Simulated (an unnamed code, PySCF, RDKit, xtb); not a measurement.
**C2H3F2Ga: from the formula to a structure**

Task: start from the formula C2H3F2Ga, draw up candidate structures, narrow them down in stages, and characterise the one that lies lowest at 298.15 K.

Plan: many cheap relaxations first (GFN2-xTB), then density-functional screening, relaxation at PBE0-D3(BJ)/def2-SVP, vibrations and a final energy. The numbers are computed, not measured.

9 further runs of the same task are left out: 2 for a known fault of the program, 7 set aside as unsound or not needed.

## (1) Drawing up candidates

All bonding patterns within simple valence rules are listed by program: one Lewis structure each, at most two rings and one unusual centre or charged pair. O–O, O–halogen and N–halogen bonds and N–N–N chains are not drawn. That gives 49 candidates.

c002 F[C@@H]1[GaH][C@@H]1F; c007 C[C][Ga]([F])[F] (triplet); c020 F[C][CH2][GaH][F]; c029 FC(F)[C][GaH2]; c030 C[C](F)(F)[Ga]; c041 F/C=[CH]\[GaH][F]; c048 [CH][C](F)(F)[GaH2] (triplet); c075 FC(F)[CH-][GaH+]; c086 [CH][CH2][Ga]([F])[F]; c121 FC[C@H](F)[Ga]; c162 F[C][GaH][CH2]F (triplet); c166 [CH][GaH][CH](F)F (triplet); c167 F[C][C@H](F)[GaH2]; c196 FC[C][GaH][F]; c206 FC(F)[CH2][Ga]; c216 [CH][Ga]([F])[CH2]F; c218 [CH][C@H](F)[GaH][F]; c223 [CH][C](F)(F)[GaH2]; c276 [CH][C@H](F)[GaH][F] (triplet); c310 F[C@@H]1[CH2][Ga]1[F]; c312 F[C][GaH][CH2]F; c317 F[CH-][Ga+][CH2]F; c346 [CH3][Ga+][C-](F)F; c352 [CH2-][Ga+][CH](F)F; c371 C[C-](F)[Ga+][F]; c466 FC[C][GaH][F] (triplet); c483 [CH][GaH][CH](F)F; c507 FC[C-](F)[GaH+]; c544 FC[C@H](F)[Ga] (triplet); c572 F[C]1(F)[CH2][GaH]1; c575 F/C=[CH]/[GaH][F]; c581 F[C][CH2][GaH][F] (triplet); c611 F[C@H]1[GaH][C@@H]1F; c632 FC(F)[CH2][Ga] (triplet); c651 [CH3][Ga]([F])[C]F (triplet); c677 C=[CH][Ga]([F])[F]; c692 C[C][Ga]([F])[F]; c694 FC[CH-][Ga+][F]; c710 F/C=[C](\F)[GaH2]; c745 C=[C](F)[GaH][F]; and 9 more.

Candidates are built by distance geometry, with a force field where one applies, in up to four conformers (letters a to d). 6 starts with atoms placed at random are added, to find patterns that the rules miss.

## (2) Search with GFN2-xTB

All 87 starts are relaxed the same way. One of them, c575a (enumerated, embedded by distance geometry and UFF), in full:

start.xyz reads:

```xyz
8
c575a
C      1.590451     1.178502     0.813141
C      1.644733    -0.149034     0.573445
F      0.906606     1.956010    -0.031407
F      2.939421    -1.852887     2.037621
Ga     2.667903    -1.199099     1.806470
H      2.099554     1.575018     1.661812
H      1.122444    -0.616958    -0.262081
H      2.850664    -1.620002     1.908769
```

Launch:

```sh
$ xtb start.xyz --gfn 2 --opt
```

Log, cut to the lines that bear on the results:

```text
* xtb version 6.7.1
[...]
          :  # basis functions                  29          :
[...]
          :  # electrons                        28          :
[...]
          :  Hamiltonian                  GFN2-xTB          :
[...]
          :  net charge                          0          :
          :  unpaired electrons                  0          :
[...]
   *** convergence criteria satisfied after 12 iterations ***
[...]
   *** GEOMETRY OPTIMIZATION CONVERGED AFTER 133 ITERATIONS ***
[...]
   *** convergence criteria satisfied after 3 iterations ***
[...]
         ::                     SUMMARY                     ::
         :::::::::::::::::::::::::::::::::::::::::::::::::::::
         :: total energy             -16.559382141097 Eh    ::
         :: gradient norm              0.000774312779 Eh/a0 ::
         :: HOMO-LUMO gap              4.037010689954 eV    ::
         ::.................................................::
         :: SCC energy               -16.680789384251 Eh    ::
         :: -> isotropic ES            0.039636400569 Eh    ::
         :: -> anisotropic ES         -0.000212923156 Eh    ::
         :: -> anisotropic XC          0.003430240970 Eh    ::
         :: -> dispersion             -0.003842039395 Eh    ::
         :: repulsion energy           0.121407243154 Eh    ::
         :: add. restraining           0.000000000000 Eh    ::
         :: total charge              -0.000000000000 e     ::
         :::::::::::::::::::::::::::::::::::::::::::::::::::::
[...]
        14        2.0000           -0.3820132             -10.3951 (HOMO)
        15                         -0.2336558              -6.3581 (LUMO)
[...]
          | TOTAL ENERGY              -16.559382141097 Eh   |
          | GRADIENT NORM               0.000774312779 Eh/α |
          | HOMO-LUMO GAP               4.037010689954 eV   |
           -------------------------------------------------
[...]
```

## (3) Distinct minima at GFN2-xTB

66 of the 87 relaxations converged; 16 ended on a minimum already found. 50 distinct structures remain, the lowest 22 here:

| label | start | SMILES after | spin | energy (kcal/mol) | note |
| --- | --- | --- | --- | --- | --- |
| c782a | drawn | [F][GaH3]1([F])[C][C]1 ‡ | singlet | 0.0 | bonds changed |
| c575a | drawn | [CH2][CH][F].[F][Ga] ‡ | singlet | 25711.4 | fell apart |
| c310a | drawn | [CH2][CH][F].[F][Ga] ‡ | singlet | 25712.2 | fell apart |
| c890a | drawn | C=[CH][Ga]([F])[F] | singlet | 25716.0 | bonds changed |
| c340 | random | [CH][CH].[F][GaH][F] ‡ | singlet | 25737.2 | fell apart |
| c143 | random | [CH][CH].[F][GaH][F] ‡ | singlet | 25737.6 | loosely bound |
| c836 | random | [CH][CH].[FH].[F][Ga] ‡ | singlet | 25745.9 | fell apart |
| c218a | drawn | [CH][CH].[FH].[F][Ga] ‡ | singlet | 25746.0 | fell apart |
| c030a | drawn | C[C](F)(F)[Ga] | singlet | 25749.6 |  |
| c041a | drawn | F/C=[CH]\[GaH][F] | singlet | 25751.7 |  |
| c371a | drawn | C[C-](F)[Ga+][F] | singlet | 25753.0 |  |
| c121b | drawn | FC[C@H](F)[Ga] | singlet | 25754.9 |  |
| c745a | drawn | C=[C](F)[GaH][F] | singlet | 25756.4 |  |
| c206a | drawn | FC(F)[CH2][Ga] | singlet | 25756.9 |  |
| c539 | random and drawn | [F][CH][CH][GaH][F] ‡ | singlet | 25757.5 |  |
| c029b | drawn | [CH][C][Ga]([F])[F].[H][H] ‡ | singlet | 25761.4 | fell apart |
| c694a | drawn | FC[CH-][Ga+][F] | singlet | 25761.6 |  |
| c694b | drawn | FC[CH-][Ga+][F] | singlet | 25761.7 |  |
| c196a | drawn | [CH2][C][Ga][F].[FH] ‡ | singlet | 25776.4 | fell apart |
| c196b | drawn | [CH2][C][Ga][F].[FH] ‡ | singlet | 25777.7 | fell apart |
| c572a | drawn | [CH2][C]([F])[F].[Ga].[H] ‡ | singlet | 25780.7 | fell apart |
| c020a | drawn | [CH2][C]([F])[Ga].[FH] ‡ | singlet | 25782.9 | fell apart |

‡ marks the bonded skeleton alone, with all bonds drawn single: no Lewis structure was assigned that passes a check against the bond lengths.

A lead this large points to a spurious tight-binding solution for c782a, so the column means little.

GFN2-xTB has no spin polarisation, so it can't rank spin states and is rough for open shells.

## (4) Single points on the low minima

A choice of the minima (the low ones first, few conformers of a pattern, up to a cap) and the lowest that fell apart get a single point at r2SCAN-D4/def2-SVP on the tight-binding geometry, and one at HF/STO-3G for comparison. The lowest singlets are also tried as triplets at the same geometry (label ending in t). The first, c782a:

input.yaml reads:

```yaml
crystal:
  periodic: [false, false, false]
  atoms:
    - {symbol: C, position_ang: [-1.236519, 0.813876, 1.506069]}
    - {symbol: C, position_ang: [0.046067, 0.109931, 2.460753]}
    - {symbol: F, position_ang: [-1.289127, -0.843421, 0.832671]}
    - {symbol: F, position_ang: [0.469002, -0.504023, 0.934191]}
    - {symbol: Ga, position_ang: [-0.517765, -0.143580, 1.408326]}
    - {symbol: H, position_ang: [-0.514604, 0.302481, 0.242340]}
    - {symbol: H, position_ang: [-1.349924, -0.555533, 2.321991]}
    - {symbol: H, position_ang: [-0.359733, -1.287021, 1.960995]}
basis:
  gaussian:
    orbitals: def2-SVP
hamiltonian:
  xc: {name: r2SCAN}
  dispersion: d4
scf:
  lower_state_search: "off"
```

Launch:

```sh
$ dft run input.yaml --threads 2 --pin off --max-ram 4350MiB --events-out events.jsonl --progress --plain --runs-dir runs
```

Log, cut to the lines that bear on the results:

```text
Warning: RAYON_NUM_THREADS=2 ignored (pool sized by the plan → 2); use --threads N
Functional definition: r2SCAN
  name "r2SCAN"
[...]
1141 factors; their error is unknown
[...]
mean field -59822.72634220 eV, -2198.4446437757 hartree, gradient 3.3e-6 eV, S^2 0.000000; 0 other end points of the search recorded, 0 dependent functions left out
reference -59822.72635405 eV, -2198.4446442110 hartree; 32, 32 occupied and 71, 71 virtual orbitals, 1141 factors
Total energy: -59822.76709637 eV, -2198.4461414638 hartree
Checks for a lower state left out: stability, starts, cluster_reference, orbital_swaps, neighbouring_geometries, increment
```

Run time: 4.5 s. Hardware: 2 threads of Arm Neoverse V1, shared host.

Relative energies in kcal/mol, each column from its lowest structure that stays in one piece:

| label | SMILES | spin | GFN2-xTB | HF/STO-3G | r2SCAN-D4/def2-SVP |
| --- | --- | --- | --- | --- | --- |
| c890a | C=[CH][Ga]([F])[F] | singlet | 25716.0 | 0.0 | 0.0 |
| c575a | [CH2][CH][F].[F][Ga] ‡ | singlet | 25711.4 | 41.1 | 25.9 |
| c143 | [CH][CH].[F][GaH][F] ‡ | singlet | 25737.6 | 45.2 | 39.4 |
| c030a | C[C](F)(F)[Ga] | singlet | 25749.6 | 40.2 | 60.5 |
| c890at | C=[CH][Ga]([F])[F] | triplet | – | – | 94.8 |
| c030at | C[C](F)(F)[Ga] | triplet | – | – | 134.6 |
| c143t | [CH][CH].[F][GaH][F] ‡ | triplet | – | – | 166.5 |
| c782a | [F][GaH3]1([F])[C][C]1 ‡ | singlet | 0.0 | 2004.9 | 2238.3 |

‡ marks the bonded skeleton alone, with all bonds drawn single: no Lewis structure was assigned that passes a check against the bond lengths.

## (5) Patterns that tight binding lost

Some ordinary bonding patterns rearranged or fell apart under GFN2-xTB. Their starts are relaxed at r2SCAN-D4/def2-SVP instead (label ending in r). The first, c002ar:

input.yaml reads:

```yaml
crystal:
  periodic: [false, false, false]
  atoms:
    - {symbol: C, position_ang: [-0.682541, -0.507081, 0.941448]}
    - {symbol: C, position_ang: [-0.275406, 0.623968, 1.748500]}
    - {symbol: F, position_ang: [-1.856834, -0.310495, 0.262593]}
    - {symbol: F, position_ang: [-1.102968, 0.776272, 2.848075]}
    - {symbol: Ga, position_ang: [0.173223, -1.330225, 1.999568]}
    - {symbol: H, position_ang: [0.074951, -0.752973, 0.225961]}
    - {symbol: H, position_ang: [-0.837392, -2.246062, 2.507088]}
    - {symbol: H, position_ang: [-0.294502, 1.563205, 1.114757]}
basis:
  gaussian:
    orbitals: def2-SVP
total_charge: 0
magnetization:
  spin_polarized: false
  initial_magnetization: 0
hamiltonian:
  xc: r2scan
  dispersion: d4
scf:
  lower_state_search: "off"
relax:
  f_tol: 0.01
```

Launch:

```sh
$ dft run input.yaml --threads 2 --pin off --max-ram 4350MiB --events-out events.jsonl --progress --plain --runs-dir runs
```

Log, cut to the lines that bear on the results:

```text
Warning: RAYON_NUM_THREADS=2 ignored (pool sized by the plan → 2); use --threads N
[...]
Functional definition: r2SCAN
  name "r2SCAN"
[...]
1141 factors; their error is unknown
[...]
mean field -59911.27566624 eV, -2201.6987714132 hartree, gradient 2.6e-6 eV, S^2 0.000000; 0 other end points of the search recorded, 0 dependent functions left out
[...]
reference -59911.27567626 eV, -2201.6987717814 hartree; 32, 32 occupied and 71, 71 virtual orbitals, 1141 factors
[...]
Atom 4 at    -0.425011    -1.430853     2.149818 Å, force     0.001197     0.001445     0.000027 eV/Å
Atom 5 at    -0.060520    -0.570969    -0.182015 Å, force     0.000066    -0.000479     0.000021 eV/Å
Atom 6 at    -0.116586    -2.414135     3.289040 Å, force    -0.000619     0.000405    -0.000222 eV/Å
Atom 7 at     0.176787     1.492260     1.523416 Å, force     0.001167     0.002177    -0.000476 eV/Å
Dipole moment:     0.419108    -0.341417     0.035752 e Å
Checks for a lower state left out: stability, starts, cluster_reference, orbital_swaps, neighbouring_geometries, increment
```

It took 41 s on 2 threads of Arm Neoverse V1, shared host.

Energies at r2SCAN-D4/def2-SVP after that relaxation, from the lowest structure of the screen (which was not relaxed at this level):

| label | SMILES | spin | energy (kcal/mol) |
| --- | --- | --- | --- |
| c002ar | [F][CH]1[CH]2[F][GaH]12 ‡ | singlet | 101.8 |
| c310ar | F[C@@H]1[CH2][Ga]1[F] | singlet | 66.1 |
| c611ar | [F][CH][CH][F].[GaH] ‡ | singlet | 90.0 |

‡ marks the bonded skeleton alone, with all bonds drawn single: no Lewis structure was assigned that passes a check against the bond lengths.

## (6) Relaxing the best candidates

3 candidates are relaxed at PBE0-D3(BJ)/def2-SVP (chosen among the lowest in one piece). The first, c890a:

input.yaml reads:

```yaml
basis:
  gaussian:
    orbitals: def2-SVP
crystal:
  periodic: [false, false, false]
  atoms:
    - {symbol: C, position_ang: [-1.308125, -0.511562, 1.547572]}
    - {symbol: C, position_ang: [-0.981846, -0.647008, 2.815784]}
    - {symbol: F, position_ang: [-0.250167, 0.443535, -1.479596]}
    - {symbol: F, position_ang: [1.658348, 0.663766, 0.776652]}
    - {symbol: Ga, position_ang: [0.046039, 0.214092, 0.235300]}
    - {symbol: H, position_ang: [-2.274211, -0.765747, 1.133638]}
    - {symbol: H, position_ang: [-0.001588, -0.379636, 3.185880]}
    - {symbol: H, position_ang: [-1.682650, -1.033013, 3.543660]}
hamiltonian:
  xc: {name: PBE0}
  dispersion: d3bj
scf:
  lower_state_search: off
relax:
  f_tol: 0.003
```

Launch:

```sh
$ dft run input.yaml --threads 2 --pin off --max-ram 4350MiB --events-out events.jsonl --progress --plain --runs-dir runs
```

Log, cut to the lines that bear on the results:

```text
Warning: RAYON_NUM_THREADS=2 ignored (pool sized by the plan → 2); use --threads N
[...]
Functional definition: PBE0
  name "PBE0"
[...]
1110 factors; integrals over basis functions are off by at most 3.4e-4 eV
[...]
mean field -59908.93542504 eV, -2201.6127691354 hartree, gradient 1.7e-6 eV, S^2 0.000000; 0 other end points of the search recorded, 0 dependent functions left out
[...]
Atom 4 at     0.008901     0.194682     0.260451 Å, force     0.000010     0.000105    -0.000174 eV/Å
Atom 5 at    -2.286690    -0.773570     1.153843 Å, force    -0.000079    -0.000014    -0.000050 eV/Å
Atom 6 at     0.026128    -0.369797     3.179122 Å, force    -0.000085     0.000098     0.000047 eV/Å
Atom 7 at    -1.679125    -1.027247     3.526493 Å, force     0.000001     0.000036    -0.000186 eV/Å
Dipole moment:    -0.464539    -0.260592     0.511538 e Å
Checks for a lower state left out: stability, starts, cluster_reference, orbital_swaps, neighbouring_geometries, increment
```

It took 23 s on 2 threads of Arm Neoverse V1, shared host.

Energy change by step (eV): 0.0000, -0.0927, -0.1060, -0.1066, -0.1045, -0.1091, -0.1093, -0.1093, -0.1093, -0.1085, -0.1093.

After the run. Bond lengths: C1–C2 1.339 Å, C1–Ga5 1.922 Å, F3–Ga5 1.745 Å, F4–Ga5 1.748 Å, C1–H6 1.095 Å, C2–H7 1.095 Å, C2–H8 1.097 Å. Angles: C2–C1–Ga5 119.9°, C1–Ga5–F3 126.5°, C1–Ga5–F4 120.9°, F3–Ga5–F4 112.6°, C1–C2–H7 122.1°, C1–C2–H8 121.7°, C2–C1–H6 120.0°, Ga5–C1–H6 120.1°, H7–C2–H8 116.1°.

## (7) Ranking at PBE0-D3(BJ)/def2-SVP

| label | spin | r2SCAN-D4/def2-SVP (kcal/mol) | PBE0-D3(BJ)/def2-SVP, relaxed (kcal/mol) | time | note |
| --- | --- | --- | --- | --- | --- |
| c890a | singlet | 0.0 | 0.0 | 23 s |  |
| c143 | singlet | 39.4 | 41.2 | 94 s | fell apart ([CH][CH].[F][GaH][F] ‡) |
| c030a | singlet | 60.5 | 48.5 | 21 s |  |

‡ marks the bonded skeleton alone, with all bonds drawn single: no Lewis structure was assigned that passes a check against the bond lengths.

c890a: Bond lengths: C1–C2 1.339 Å, C1–Ga5 1.922 Å, F3–Ga5 1.745 Å, F4–Ga5 1.748 Å, C1–H6 1.095 Å, C2–H7 1.095 Å, C2–H8 1.097 Å. Angles: C2–C1–Ga5 119.9°, C1–Ga5–F3 126.5°, C1–Ga5–F4 120.9°, F3–Ga5–F4 112.6°, C1–C2–H7 122.1°, C1–C2–H8 121.7°, C2–C1–H6 120.0°, Ga5–C1–H6 120.1°, H7–C2–H8 116.1°.

c143: Bond lengths: C1–C2 1.214 Å, F3–Ga5 1.760 Å, F4–Ga5 1.760 Å, Ga5–H6 1.547 Å, C2–H7 1.078 Å, C1–H8 1.078 Å. Angles: F3–Ga5–F4 113.2°, C1–C2–H7 178.6°, C2–C1–H8 178.6°, F3–Ga5–H6 121.4°, F4–Ga5–H6 121.4°.

c030a: Bond lengths: C1–C2 1.498 Å, C2–F3 1.386 Å, C2–F4 1.386 Å, C2–Ga5 2.107 Å, C1–H6 1.100 Å, C1–H7 1.103 Å, C1–H8 1.100 Å. Some angles: C1–C2–F3 108.6°, C1–C2–F4 108.6°, C1–C2–Ga5 127.2°, F3–C2–F4 105.3°, F3–C2–Ga5 102.6°, F4–C2–Ga5 102.5°, C2–C1–H6 110.4°, C2–C1–H7 110.0°, C2–C1–H8 110.4°, H6–C1–H7 108.7°.

## (8) Harmonic analysis of the finalists

The lowest few in one piece go on as finalists (c143 drops out). Harmonic vibrations at PBE0-D3(BJ)/def2-SVP test each finalist and give the zero-point energy and the thermal terms. The first, c890a:

input.yaml reads:

```yaml
crystal:
  periodic: [false, false, false]
  atoms:
    - {symbol: C, position_ang: [-1.285981, -0.495464, 1.501244]}
    - {symbol: C, position_ang: [-0.963672, -0.636527, 2.793063]}
    - {symbol: F, position_ang: [-0.224829, 0.447184, -1.449852]}
    - {symbol: F, position_ang: [1.611069, 0.645166, 0.794526]}
    - {symbol: Ga, position_ang: [0.008901, 0.194682, 0.260451]}
    - {symbol: H, position_ang: [-2.286690, -0.773570, 1.153843]}
    - {symbol: H, position_ang: [0.026128, -0.369797, 3.179122]}
    - {symbol: H, position_ang: [-1.679125, -1.027247, 3.526493]}
basis:
  gaussian:
    orbitals: def2-SVP
hamiltonian:
  xc: pbe0
  dispersion: d3bj
scf:
  lower_state_search: "off"
phonons: {}
```

Launch:

```sh
$ dft run input.yaml --threads 2 --pin off --max-ram 4350MiB --events-out events.jsonl --progress --plain --runs-dir runs
```

Log, cut to the lines that bear on the results:

```text
Warning: RAYON_NUM_THREADS=2 ignored (pool sized by the plan → 2); use --threads N
Functional definition: PBE0
  name "PBE0"
[...]
1113 factors; integrals over basis functions are off by at most 3.9e-4 eV
[...]
mean field -59909.04353470 eV, -2201.6167420922 hartree, gradient 7.8e-6 eV, S^2 0.000000; 0 other end points of the search recorded, 0 dependent functions left out
[...]
Atom 6 at     0.026128    -0.369797     3.179122 Å, force    -0.000121     0.000089     0.000022 eV/Å
Atom 7 at    -1.679125    -1.027247     3.526493 Å, force    -0.000001     0.000034    -0.000186 eV/Å
Dipole moment:    -0.464538    -0.260593     0.511539 e Å
Vibrations: 80.36 90.28 190.78 200.71 303.00 487.61 592.08 711.95 732.63 999.26 1018.16 1042.18 1256.30 1415.79 1669.82 3142.24 3193.28 3241.95 cm⁻¹, zero-point energy 1.262677 eV
Checks for a lower state left out: stability, starts, cluster_reference, orbital_swaps, neighbouring_geometries, increment
```

It took 85 s on 2 threads of Arm Neoverse V1, shared host.

## (9) Thermal terms of the finalists

At 298.15 K and 1 atm, ideal gas, rigid rotor and harmonic oscillator:

| label | SMILES | spin | point group | lowest mode (cm⁻¹) | zero-point (kcal/mol) | G − E (kcal/mol) |
| --- | --- | --- | --- | --- | --- | --- |
| c890a | C=[CH][Ga]([F])[F] | singlet | Cs | 80 | 29.1 | 9.2 |
| c030a | C[C](F)(F)[Ga] | singlet | Cs | 77 | 30.1 | 10.4 |

## (10) Last filter: a higher level

Single points at CCSD(T)/def2-SVP + MP2/def2-TZVPP - MP2/def2-SVP on the refined geometries decide the order.

c890a, CCSD(T)/def2-SVP:

input.yaml, as its differences from that of step 8:

```diff
@@ -12,9 +12,3 @@
 basis:
-  gaussian:
-    orbitals: def2-SVP
-hamiltonian:
-  xc: pbe0
-  dispersion: d3bj
-scf:
-  lower_state_search: "off"
-phonons: {}
+  gaussian: {orbitals: def2-SVP}
+correlation: {method: ccsd_t, frozen_orbitals: {H: 0, Ga: 9, C: 1, F: 1}}
```

Launch:

```sh
$ dft run input.yaml --threads 2 --pin off --max-ram 4350MiB --events-out events.jsonl --progress --plain --runs-dir runs
```

Log, cut to the lines that bear on the results:

```text
Warning: RAYON_NUM_THREADS=2 ignored (pool sized by the plan → 2); use --threads N
Functional definition: HF
  name "HF"
[...]
1021 factors; integrals over basis functions are off by at most 1.4e-3 eV
[...]
mean field -59843.55130233 eV, -2199.2099469445 hartree, gradient 6.1e-7 eV, S^2 0.000000; 0 other end points of the search recorded, 0 dependent functions left out
13 core orbitals not correlated: weight in the atoms' cores, before any rotation towards them, 1.000 or more for the frozen orbitals, at most 0.000 for the correlated occupied ones
reference -59843.55130233 eV, -2199.2099469445 hartree; 19, 19 occupied and 71, 71 virtual orbitals, 1021 factors
second order -22.95934681 eV of doubles, -0.00000000 eV of singles
cycle   1  -22.55983936 eV  change    4.0e-1 eV  update   1.3e-1
[...]
cycle   9  -23.33619555 eV  change    4.0e-6 eV  update   3.5e-5
perturbative correction -0.63409430 eV, -0.0233025356 hartree
Total energy: -59867.52159218 eV, -2200.0908388489 hartree
```

Run time: 11 s. Hardware: 2 threads of Arm Neoverse V1, shared host.

## (11) c890a at MP2/def2-TZVPP

input.yaml, as its differences from that of step 10:

```diff
@@ -12,3 +12,6 @@
 basis:
-  gaussian: {orbitals: def2-SVP}
-correlation: {method: ccsd_t, frozen_orbitals: {H: 0, Ga: 9, C: 1, F: 1}}
+  gaussian:
+    orbitals: def2-TZVPP
+correlation:
+  method: mp2
+  frozen_orbitals: {H: 0, Ga: 9, C: 1, F: 1}
```

Launch:

```sh
$ dft run input.yaml --threads 2 --pin off --max-ram 4350MiB --events-out events.jsonl --progress --plain --runs-dir runs
```

Log, cut to the lines that bear on the results:

```text
Warning: RAYON_NUM_THREADS=2 ignored (pool sized by the plan → 2); use --threads N
Functional definition: HF
  name "HF"
[...]
1350 factors; integrals over basis functions are off by at most 1.0e-3 eV
[...]
mean field -59859.64424362 eV, -2199.8013516288 hartree, gradient 1.0e-6 eV, S^2 0.000000; 0 other end points of the search recorded, 0 dependent functions left out
13 core orbitals not correlated: weight in the atoms' cores, before any rotation towards them, 1.000 or more for the frozen orbitals, at most 0.000 for the correlated occupied ones
reference -59859.64424362 eV, -2199.8013516288 hartree; 19, 19 occupied and 182, 182 virtual orbitals, 1350 factors
second order -28.36379490 eV of doubles, -0.00000000 eV of singles
Total energy: -59888.00803852 eV, -2200.8437018657 hartree
```

It took 4.8 s on 2 threads of Arm Neoverse V1, shared host.

(Part 1 of 2 ends here.)
